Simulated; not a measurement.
# BaPt3O6: further runs on a relaxed guess, part 2 of 2

Aim: for this structure of BaPt3O6, get its elastic tensor and repeat the electronic structure at other levels of theory.

DFT PBE, scalar-relativistic, plane waves, PAW. Earlier steps stand in the parts before.

## (3) Level of theory: r2SCAN

Input file input.yaml:

```yaml
crystal:
  lattice:
    - [3.8738212839, 2.236551761, 2.5026608151]
    - [-3.8738212839, 2.236551761, 2.5026608151]
    - [0.0, -4.4731035221, 2.5026608151]
  atoms:
    - { symbol: Ba, position: [0.0, 0.0, 0.0] }
    - { symbol: Pt, position: [0.5, 0.5, 0.0] }
    - { symbol: Pt, position: [0.0, 0.5, 0.5] }
    - { symbol: Pt, position: [0.5, 0.0, 0.5] }
    - { symbol: O, position: [0.24536174, 0.6532557723, 0.24536174] }
    - { symbol: O, position: [0.24536174, 0.24536174, 0.6532557723] }
    - { symbol: O, position: [0.6532557723, 0.24536174, 0.24536174] }
    - { symbol: O, position: [0.75463826, 0.3467442277, 0.75463826] }
    - { symbol: O, position: [0.3467442277, 0.75463826, 0.75463826] }
    - { symbol: O, position: [0.75463826, 0.75463826, 0.3467442277] }
basis:
  ecutwfc: 500
kpoints:
  mp_grid: { grid: [6, 6, 6] }
  band_path:
    path:
      - [[0.0, 0.0, 0.0], [0.5, 0.0, 0.0], [0.5, -0.5, 0.5], [0.37535339, -0.62464661, 0.37535339]]
      - [[0.37535339, 0.37535339, 0.37535339], [0.0, 0.0, 0.0], [0.5, -0.5, 0.0]]
    npoints: 14
hamiltonian:
  xc: r2scan
scf:
  occupations: { method: gaussian, width: 0.1 }
  n_extra_bands: 25
output:
  forces: true
  stress: true
  eigenvalues: true
  populations: true
  dos: { projected: true, de: 0.02, nscf_kmesh: { grid: [8, 8, 8] } }
  bader: true
  write_density: true
  write_potential: true
  elf: true
  volumetric_format: npy
```

Launch:

```
> dft run input.yaml --threads 1 --pin off --max-ram 2560MiB --backend cpu --events-out ev --progress --plain --runs-dir out
```

The log of the run:

```text
Warning: RAYON_NUM_THREADS=1 ignored (pool sized by the plan → 1); use --threads N
scf.n_extra_bands = 25 over 50 filled bands (N_el = 100.0): the run solves 75 bands
Engine: dft, aarch64-unknown-linux-gnu
Pseudopotentials: kind: paw
Pseudopotential: Ba, paw, valence charge 10, recommended cutoff 500 eV (meta_gga), Ba.paw
Pseudopotential: Pt, paw, valence charge 18, recommended cutoff 500 eV (meta_gga), Pt.paw
Pseudopotential: O, paw, valence charge 6, recommended cutoff 500 eV (meta_gga), O.paw
Functional definition: r2SCAN
  parameter k0 = 0.174
  parameter k1 = 0.065
  parameter a1 = 4.9479
  exchange = r2scan_x(k0 = k0, k1 = k1, a1 = a1)
  correlation = r2scan_c
Crystal: 10 atoms, lattice volume = 130.098 Å³
Basis set: ecut = 500 eV, 3315 PW (Γ), exchange–correlation on 160×160×160 points (64 copies of the dense FFT grid, shifted against one another)
Bands: 75, of which v1, the nominal top of the filled ones, is band 50 counted from 1 (49 counted from 0)
Symmetry: 12 space group operations
Space group: R-3m (ITA 166), of the structure as read, at distance tolerance 5.1e-5 Å
k-points: 32 of 216
Non-local potential: Ba, projectors of the file, l = 0: 3, l = 1: 2, l = 2: 2, l = 3: 2
Non-local potential: Pt, projectors of the file, l = 0: 3, l = 1: 2, l = 2: 2, l = 3: 1
Non-local potential: O, projectors of the file, l = 0: 2, l = 1: 2, l = 2: 1
PAW form: soft (Blöchl's): semilocal exchange-correlation on the pseudo side does not see the compensation charge
PAW frozen core: Ba, regenerated for the run's functional (the file was generated under x = pbe(κ = 0.804, μ = 0.2195149727645171), c = pbe(β = 0.06672455060314922))
PAW frozen core: Pt, regenerated for the run's functional (the file was generated under x = pbe(κ = 0.804, μ = 0.2195149727645171), c = pbe(β = 0.06672455060314922))
PAW frozen core: O, regenerated for the run's functional (the file was generated under x = pbe(κ = 0.804, μ = 0.2195149727645171), c = pbe(β = 0.06672455060314922))
PAW one-centre angular grid: Ba, 302 points (default); XC on 160 Gauss nodes
PAW one-centre angular grid: Pt, 590 points (default); XC on 160 Gauss nodes
PAW one-centre angular grid: O, 302 points (default); XC on 160 Gauss nodes
Initial density: superposition of atomic densities (neutral atoms: chi_scale 0, normalization atom), corrected by the library's trained network
Initial wavefunctions: pseudopotential atomic-orbital guess
Functional: x = r2scan, c = r2scan; τ floored in thin density (d = 2e-4 eV/Å³)
SCF iter   1: F=—  HF=-46980.002511 eV  |F-HF|=—  |Δ(HF+E_count)|=         —  Δρ=1.35e-2  dr2=1.41e-1  dr2_τ=4.96e-1  ethr=1.77e-3  ⟨swp⟩=5.9  Hψ=10165  notcnv=0  defer=386
preconditioner: auto → LDOS  [metal: Δε(μ)=0.065 eV  Ē_g=15.602 eV  σ=0.100 eV  W_gap=0.33  n_scr=32 (ndim 8)  ℏωp=28.4 eV  f_vac=0.017  D(μ)=3.77/eV (n_scr^D=24)  β→1.0]
SCF iter   2: F=—  HF=-46980.193825 eV  |F-HF|=—  |Δ(HF+E_count)|=   1.91e-1  Δρ=4.47e-3  dr2=2.31e-2  dr2_τ=4.49e-3  ethr=1.41e-4  ⟨swp⟩=2.1  Hψ=4342  notcnv=0  defer=607
SCF iter   3: F=—  HF=-46980.187204 eV  |F-HF|=—  |Δ(HF+E_count)|=   6.62e-3  Δρ=1.07e-3  dr2=1.10e-3  dr2_τ=1.73e-4  ethr=2.31e-5  ⟨swp⟩=2.0  Hψ=3456  notcnv=0  defer=607
SCF iter   4: F=—  HF=-46980.187036 eV  |F-HF|=—  |Δ(HF+E_count)|=   1.68e-4  Δρ=3.14e-4  dr2=8.89e-5  dr2_τ=1.79e-5  ethr=1.10e-6  ⟨swp⟩=2.0  Hψ=3120  notcnv=0  defer=607
SCF iter   5: F=—  HF=-46980.187010 eV  |F-HF|=—  |Δ(HF+E_count)|=   2.59e-5  Δρ=1.19e-4  dr2=1.17e-5  dr2_τ=1.70e-6  ethr=8.89e-8  ⟨swp⟩=2.0  Hψ=3353  notcnv=0  defer=607
SCF iter   6: F=—  HF=-46980.187009 eV  |F-HF|=—  |Δ(HF+E_count)|=   1.94e-6  Δρ=3.00e-5  dr2=7.35e-7  dr2_τ=1.01e-7  ethr=1.17e-8  ⟨swp⟩=2.0  Hψ=3215  notcnv=0  defer=607
SCF iter   7: F=-46980.187008 eV  HF=-46980.187008 eV  |F-HF|=6.14e-8  |Δ(HF+E_count)|=   1.58e-7  Δρ=7.30e-6  dr2=8.04e-8  dr2_τ=5.31e-9  ethr=1.00e-10  ⟨swp⟩=16.2  Hψ=20943  notcnv=0
SCF 1 converged in 7 iterations: F = -46980.187008 eV  dr2 = 8.04e-8
NSCF: frozen V_eff on 72 k-points
NSCF: frozen V_eff on 65 k-points
SCF converged after 7 iterations
Free energy (F): -46980.187008 eV
Harris-Foulkes:  -46980.187008 eV  (|F-HF|=6.14e-8)
Internal energy: -46980.167710 eV  (E = F + TS)
E sigma→0 (E₀):  -46980.177359 eV
Entropy (-TS):   -0.019298 eV (-1.930 meV/atom)
Fermi energy:    13.184785 eV
--- Per-component energies (eV) ---
  E_band       = -904.424751
  E_kinetic    = 3117.868543
  E_local      = -8959.565853  (includes V_loc(G=0)·N_el)
  E_nonlocal   = 948.394167
  E_hartree    = 3400.428045
  E_xc         = -1340.937722
  E_vxc        = -1782.066056  (∫ρ·V_xc dr)
  E_paw        = -34644.903083  (= ΣΔE_a)
  E_vpaw       = -1140.418562  (= ΣTr[D̂ρ^β])
  E_aug_tail   = 0.006108  (compensation charges beyond the density's cutoff)
  E_vtau       = 110.486526  (kinetic-family band-sum trace: ∫τ·v_τ [+ j·A + Jᵃ·Aᵃ] dr)
  E_ewald      = -9500.642202
  E_core_change = -0.815713  (= ΣΔE_core)
  E_smearing   = -0.019298  (= −TS)
  E_closure    = -0.000000  (closes the sum)
  Σ components = -46980.187008   (vs F -46980.187008, Δ=0.00e0)
--- Forces (eV/Å), atoms counted from 1 ---
  atom   1  Ba     0.00000000    -0.00000000    -0.00000000
  atom   2  Pt    -0.00000000    -0.00000000    -0.00000000
  atom   3  Pt     0.00000000     0.00000000     0.00000000
  atom   4  Pt    -0.00000000    -0.00000000    -0.00000000
  atom   5  O      0.13710052    -0.07915502     0.04997777
  atom   6  O     -0.00000000     0.15831005     0.04997777
  atom   7  O     -0.13710052    -0.07915502     0.04997777
  atom   8  O     -0.13710052     0.07915502    -0.04997777
  atom   9  O      0.13710052     0.07915502    -0.04997777
  atom  10  O      0.00000000    -0.15831005    -0.04997777
  max |Σ_I F_I| component: 3.24e-17 eV/Å
--- Stress (GPa, compression-positive) ---
       -5.055229       0.000000       0.000000
        0.000000      -5.055229       0.000000
        0.000000       0.000000      -5.155292
  P = ⅓ Tr σ = -5.0886 GPa (-50.886 kbar)
--- Band table (eV; the first three rows and the last of 32) ---
  k-point 0: bands = ["-88.5169", "-88.5159", "-88.5159", "-42.2128", "-42.2128", "-42.1996", "-42.1814", "-42.1814", "-42.1785", "-41.8666", "-41.8658", "-41.8658", "-14.1367", "-7.8782", "-6.8449", "-6.8449", "-6.7558", "-6.7558", "-6.0469", "0.8222", "1.0339", "1.0339", "4.3852", "4.3852", "5.3799", "5.7938", "6.0434", "6.0434", "6.2358", "6.9844", "8.1775", "8.1775", "8.9440", "8.9520", "8.9520", "9.2239", "9.2239", "9.2626", "9.6888", "9.6888", "10.1558", "10.1558", "10.3070", "10.5424", "10.5424", "10.6746", "10.6746", "10.9463", "12.0515", "12.6005", "12.6005", "14.7621", "15.1302", "15.1302", "15.9146", "15.9782", "19.2725", "19.2725", "20.2523", "20.6191", "20.7104", "20.7104", "21.2881", "21.2881", "22.6410", "22.6410", "22.6592", "22.9677", "23.2393", "23.2393", "23.6872", "23.9426", "23.9426", "25.1349", "26.0316"]
  k-point 1: bands = ["-88.5168", "-88.5160", "-88.5159", "-42.2118", "-42.2105", "-42.1990", "-42.1829", "-42.1825", "-42.1796", "-41.8666", "-41.8659", "-41.8658", "-14.1328", "-7.8373", "-6.9082", "-6.8410", "-6.7608", "-6.7130", "-6.1028", "0.7841", "1.0215", "1.0254", "4.4803", "4.6166", "5.5355", "5.9219", "6.1088", "6.1885", "6.2037", "6.8674", "7.8109", "8.0016", "8.3746", "8.5311", "9.0400", "9.1614", "9.2268", "9.5122", "9.6914", "9.7113", "10.0843", "10.2508", "10.3179", "10.5179", "10.5532", "10.9436", "10.9771", "10.9870", "12.0793", "12.6773", "12.8196", "14.6566", "15.0225", "15.0586", "15.8251", "16.2652", "18.8752", "18.9558", "19.5148", "20.5994", "20.6758", "21.2770", "21.3281", "21.5631", "22.5886", "22.7521", "22.7643", "22.9056", "23.2974", "23.3700", "23.6755", "23.9803", "24.1253", "24.9250", "26.0888"]
  k-point 2: bands = ["-88.5167", "-88.5161", "-88.5159", "-42.2100", "-42.2044", "-42.1967", "-42.1879", "-42.1869", "-42.1802", "-41.8666", "-41.8661", "-41.8659", "-14.1250", "-7.7379", "-7.0328", "-6.8310", "-6.7729", "-6.6271", "-6.2335", "0.7124", "1.0002", "1.0089", "4.7286", "5.2233", "5.8782", "5.9736", "6.3072", "6.3201", "6.5717", "6.6700", "7.1267", "7.7561", "7.7879", "7.8112", "8.2323", "8.9151", "9.3006", "9.7465", "9.8334", "9.9259", "9.9846", "10.2878", "10.4429", "10.6152", "10.7646", "11.1242", "11.2674", "11.3164", "12.0212", "12.9954", "13.2793", "14.3276", "14.6206", "14.9183", "15.5961", "17.0516", "18.1102", "18.4683", "19.0869", "20.5747", "20.5943", "21.3360", "21.4786", "21.5585", "22.6184", "22.6886", "22.9318", "22.9578", "23.5478", "23.5826", "23.6711", "24.0295", "24.6732", "24.7339", "26.1958"]
  k-point 31: bands = ["-88.5165", "-88.5165", "-88.5157", "-42.2183", "-42.2040", "-42.2040", "-42.1818", "-42.1792", "-42.1792", "-41.8696", "-41.8644", "-41.8644", "-14.1064", "-7.2589", "-7.2589", "-6.8508", "-6.7872", "-6.6433", "-6.6433", "0.6023", "1.1978", "1.1978", "4.8513", "5.1291", "5.1291", "6.1454", "6.1454", "6.2860", "7.3688", "7.3688", "7.6150", "8.3750", "8.3750", "8.5205", "8.6339", "8.7134", "9.0688", "9.3487", "9.3487", "9.7348", "9.7348", "9.9467", "10.0734", "10.0734", "10.3228", "10.3228", "11.1990", "11.1990", "11.4363", "12.4153", "13.6408", "13.6408", "14.8822", "14.8822", "16.4604", "18.4767", "18.7623", "18.7623", "20.1386", "20.1386", "20.8622", "21.0888", "21.0888", "21.7285", "22.1353", "22.3196", "22.3196", "22.9650", "22.9650", "23.0733", "23.5606", "23.7592", "23.7592", "24.4828", "25.2939"]
--- Löwdin populations: 10 sites ---
  site symbol       q [e]
     0     Ba      8.2560
     1     Pt     16.8059
     2     Pt     16.8059
     3     Pt     16.8059
     4      O      6.7828
     5      O      6.7828
     6      O      6.7828
     7      O      6.7828
     8      O      6.7828
     9      O      6.7828
  spilling = 0.006297 (of n_electrons = 100.000000)
--- Bader charges: 10 sites ---
  site symbol  charge [e]  shift [e]
     0     Ba      1.5882     0.0000
     1     Pt      1.2729     0.0035
     2     Pt      1.2729     0.0035
     3     Pt      1.2729     0.0035
     4      O     -0.9011     0.0018
     5      O     -0.9011     0.0018
     6      O     -0.9011     0.0018
     7      O     -0.9011     0.0018
     8      O     -0.9011     0.0018
     9      O     -0.9012     0.0018
  estimated error of the sums over rays = 3.4e-4 e
```

Wall time 3.7 min (1 thread of Arm Neoverse V1, shared host); peak memory 0.94 GiB.

By site:

```
atom  Löwdin electrons  Bader charge (e)  Bader volume (Å³)
 Ba1              8.26             +1.59               21.2
 Pt2             16.81             +1.27               14.8
 Pt3             16.81             +1.27               14.8
 Pt4             16.81             +1.27               14.8
  O5              6.78             -0.90               10.7
  O6              6.78             -0.90               10.7
  O7              6.78             -0.90               10.7
  O8              6.78             -0.90               10.7
  O9              6.78             -0.90               10.7
 O10              6.78             -0.90               10.7
```

The Löwdin counts miss 0.63 of the 100 electrons, which the atomic orbitals do not span, so they are no charges.

bands.tsv at the labelled points (eV, zero at the Fermi level; the bands nearest the Fermi level):

```tsv
point	band 47	band 48	band 49	band 50	band 51	band 52	band 53	band 54
Γ	-2.51	-2.24	-1.13	-0.58	-0.58	1.58	1.95	1.95
L	-1.84	-1.66	-1.26	0.18	0.47	0.77	1.02	1.67
T	-1.99	-1.99	-1.75	-0.77	0.46	0.46	1.70	1.70
P0	-1.73	-1.69	-1.69	-0.72	0.45	0.45	1.13	1.13
P2	-1.73	-1.69	-1.69	-0.72	0.45	0.45	1.13	1.13
Γ	-2.51	-2.24	-1.13	-0.58	-0.58	1.58	1.95	1.95
F	-1.91	-1.34	-1.23	0.00	0.13	0.84	1.25	1.55
```

States per cell in windows of 1 eV, from dos.tsv and pdos.tsv (zero at the Fermi level):

```
from  to  total  Pt 5d  O 2p
  -8  -7   6.50   2.38  3.71
  -7  -6   8.05   2.90  4.63
  -6  -5   7.04   2.26  4.33
  -5  -4   5.81   1.79  3.71
  -4  -3   8.48   4.60  3.49
  -3  -2  10.16   5.39  4.40
  -2  -1   5.76   2.68  2.80
  -1   0   2.06   1.16  0.68
   0   1   3.52   1.84  1.33
   1   2   4.51   2.16  2.06
   2   3   1.87   0.86  0.92
   3   4   0.38   0.05  0.07
   4   5   2.90   0.08  0.25
   5   6   3.31   0.08  0.28
```

A further 46 or so states lie below the table's range.

Axes a, b and c in the maps are those of this run's conventional cell (a, b, c = 7.748, 7.748, 7.508 Å).

Density in a lattice plane of the grid's cell (edges 7.75 and 7.75 Å, at 0.000 of the third edge), which holds Ba and Pt.

Ten even steps from '0' (0.04 e/Å³) to '9' (11.83 e/Å³):
```
010000000147731000000010
100000000023100000000011
000012200000001220000000
000133100000013310000000
000121000000012100000000
000000000000000000000000
000000000000000000022100
222100000000122100232100
775100000014774100111013
973000000037973000000037
731011100147741000000157
200123200122100000000122
000122000000000000000000
000000000000000000000000
000000000121000000012100
000000001331000000133100
000000002210000000221000
111000000000132000000000
001000000013774100000001
001000000038983000000010
```
Columns run along the first of these edges and rows up along the second, over one cell in 24 and 20 even steps from the bottom left corner. Atoms in the plane (fractional): Ba at (0.00, 0.00), Pt at (0.50, 0.00), Pt at (1.00, 0.50), Pt at (0.50, 0.50).

ELF in the same plane.

Ten even steps from '0' (0.02) to '9' (0.89):
```
179501321357753122106961
994168862257414788316999
721899883243268999315899
016987872112687897100110
027988841014888972013431
014776300013676310389972
121121000001211213899961
654431000123446426878832
777521332257776238888425
775237873257775237873257
752488883267775223312577
623887862464432100013445
116999831211210000012112
027998301367631000367741
013431027988841014888972
001100179878621127878961
799851399986234238899812
999961388741475226886149
116960122135775312310597
018930001367776310003981
```
Columns run along the first of these edges and rows up along the second, over one cell in 24 and 20 even steps from the bottom left corner. Atoms in the plane (fractional): Ba at (0.00, 0.00), Pt at (0.50, 0.00), Pt at (1.00, 0.50), Pt at (0.50, 0.50).

Both are smooth fields of the valence electrons: close to the nuclei they are not physical.

Outside the cores ELF peaks at 0.89 beside O, off the lines to its neighbours, 0.6 Å from O; 0.89 in the shell around O, 0.6 Å from O.

## (4) A further run, with the input changed

Edit input.yaml of step 3 so:

```diff
@@ -19,8 +19,3 @@
 kpoints:
-  mp_grid: { grid: [6, 6, 6] }
-  band_path:
-    path:
-      - [[0.0, 0.0, 0.0], [0.5, 0.0, 0.0], [0.5, -0.5, 0.5], [0.37535339, -0.62464661, 0.37535339]]
-      - [[0.37535339, 0.37535339, 0.37535339], [0.0, 0.0, 0.0], [0.5, -0.5, 0.0]]
-    npoints: 14
+  mp_grid: { grid: [1, 1, 1] }
 hamiltonian:
@@ -29,13 +24,6 @@
   occupations: { method: gaussian, width: 0.1 }
-  n_extra_bands: 25
+  max_iter: 60
 output:
   forces: true
+  eigenvalues: true
   stress: true
-  eigenvalues: true
-  populations: true
-  dos: { projected: true, de: 0.02, nscf_kmesh: { grid: [8, 8, 8] } }
-  bader: true
-  write_density: true
-  write_potential: true
-  elf: true
-  volumetric_format: npy
```

Launch:

```
> dft run input.yaml --threads 1 --pin off --max-ram 2560MiB --backend cpu --events-out ev --progress --plain --runs-dir out
```

The log of the run, cut to the lines that bear on the results:

```text
Warning: RAYON_NUM_THREADS=1 ignored (pool sized by the plan → 1); use --threads N
[...]
[... 5 set-up lines as earlier in the session ...]
[...]
Crystal: 10 atoms, lattice volume = 130.098 Å³
Basis set: ecut = 500 eV, 3315 PW (Γ), exchange–correlation on 160×160×160 points (64 copies of the dense FFT grid, shifted against one another)
Bands: 60, of which v1, the nominal top of the filled ones, is band 50 counted from 1 (49 counted from 0)
[... 2 set-up lines as earlier in the session ...]
k-points: 1
[...]
SCF converged after 10 iterations
Free energy (F): -46980.801472 eV
[...]
E sigma→0 (E₀):  -46980.745053 eV
Entropy (-TS):   -0.112838 eV (-11.284 meV/atom)
Fermi energy:    12.580079 eV
[...]
--- Forces (eV/Å), atoms counted from 1 ---
  atom   1  Ba     0.00000000     0.00000000    -0.00000000
  atom   2  Pt    -0.00000000     0.00000000    -0.00000000
  atom   3  Pt     0.00000000     0.00000000     0.00000000
  atom   4  Pt     0.00000000    -0.00000000    -0.00000000
  atom   5  O      0.27961216    -0.16143416     0.03306699
  atom   6  O     -0.00000000     0.32286831     0.03306699
  atom   7  O     -0.27961216    -0.16143416     0.03306699
  atom   8  O     -0.27961216     0.16143416    -0.03306699
[...]
--- Stress (GPa, compression-positive) ---
       -9.004656      -0.000000       0.000000
       -0.000000      -9.004656      -0.000000
        0.000000      -0.000000      -5.621073
  P = ⅓ Tr σ = -7.8768 GPa (-78.768 kbar)
--- Band table (eV) ---
[...]
```

It took 6.4 s on 1 thread of Arm Neoverse V1, shared host; peak memory 0.58 GiB.

## (5) Can this result be trusted?

The program finished normally. That alone doesn't make the input a sound one.

Look at the input: kpoints.mp_grid.grid is [1, 1, 1]. The zone is sampled at a single point, which suits only large cells or molecules.

To undo it: set kpoints.mp_grid.grid to [6, 6, 6].

```
    run     ending   energy change  pressure (GPa)  gap (eV)  force (eV/Å)  cycles     time
 step 3  converged               0            -5.1      0.00          0.17       7  3.7 min
altered  converged  -61.4 meV/atom            -7.9      0.00          0.32      10    6.4 s
```

Changing the k-point mesh moves the energy by -61.4 meV/atom, and the pressure goes from -5.1 to -7.9 GPa and the largest force goes from 0.17 to 0.32 eV/Å. Sampling errors of the energy have no fixed sign.

## (6) Comparison of the levels of theory

```
 level  gap (eV)  pressure (GPa)  CPU time  against the first
   PBE      0.00             0.0   2.7 min                × 1
r2SCAN      0.00            -5.1   3.7 min              × 1.4
```

All at the geometry relaxed with the first.

## (7) Results

This closing draws on all 2 parts.

```
                          quantity                          value
       C11, C12, C44 (relaxed-ion)               245, 155, 14 GPa
       C33, C13, C66 (relaxed-ion)               144, 132, 45 GPa
      B, G, E (Hill) (relaxed-ion)                153, 24, 68 GPa
       Poisson ratio (relaxed-ion)                           0.43
                 Debye temperature                          217 K
                      gap (r2SCAN)                   none (metal)
states at the Fermi level (r2SCAN)           3.99 per eV per cell
            Bader charges (r2SCAN)  Ba +1.59, Pt +1.27, O -0.90 e
```

What this shows: It is stable against strain: the least eigenvalue of C is 11 GPa. B/G = 6.42 lies over 1.75, which by Pugh's rule of thumb suggests ductile behaviour; Young's modulus ranges from about 33 to 122 GPa with direction. All levels find a metal. At this fixed cell r2SCAN gives -5.1 GPa, so it would relax to a smaller volume. Spin-orbit coupling is left out, which matters for the bands of Pt.
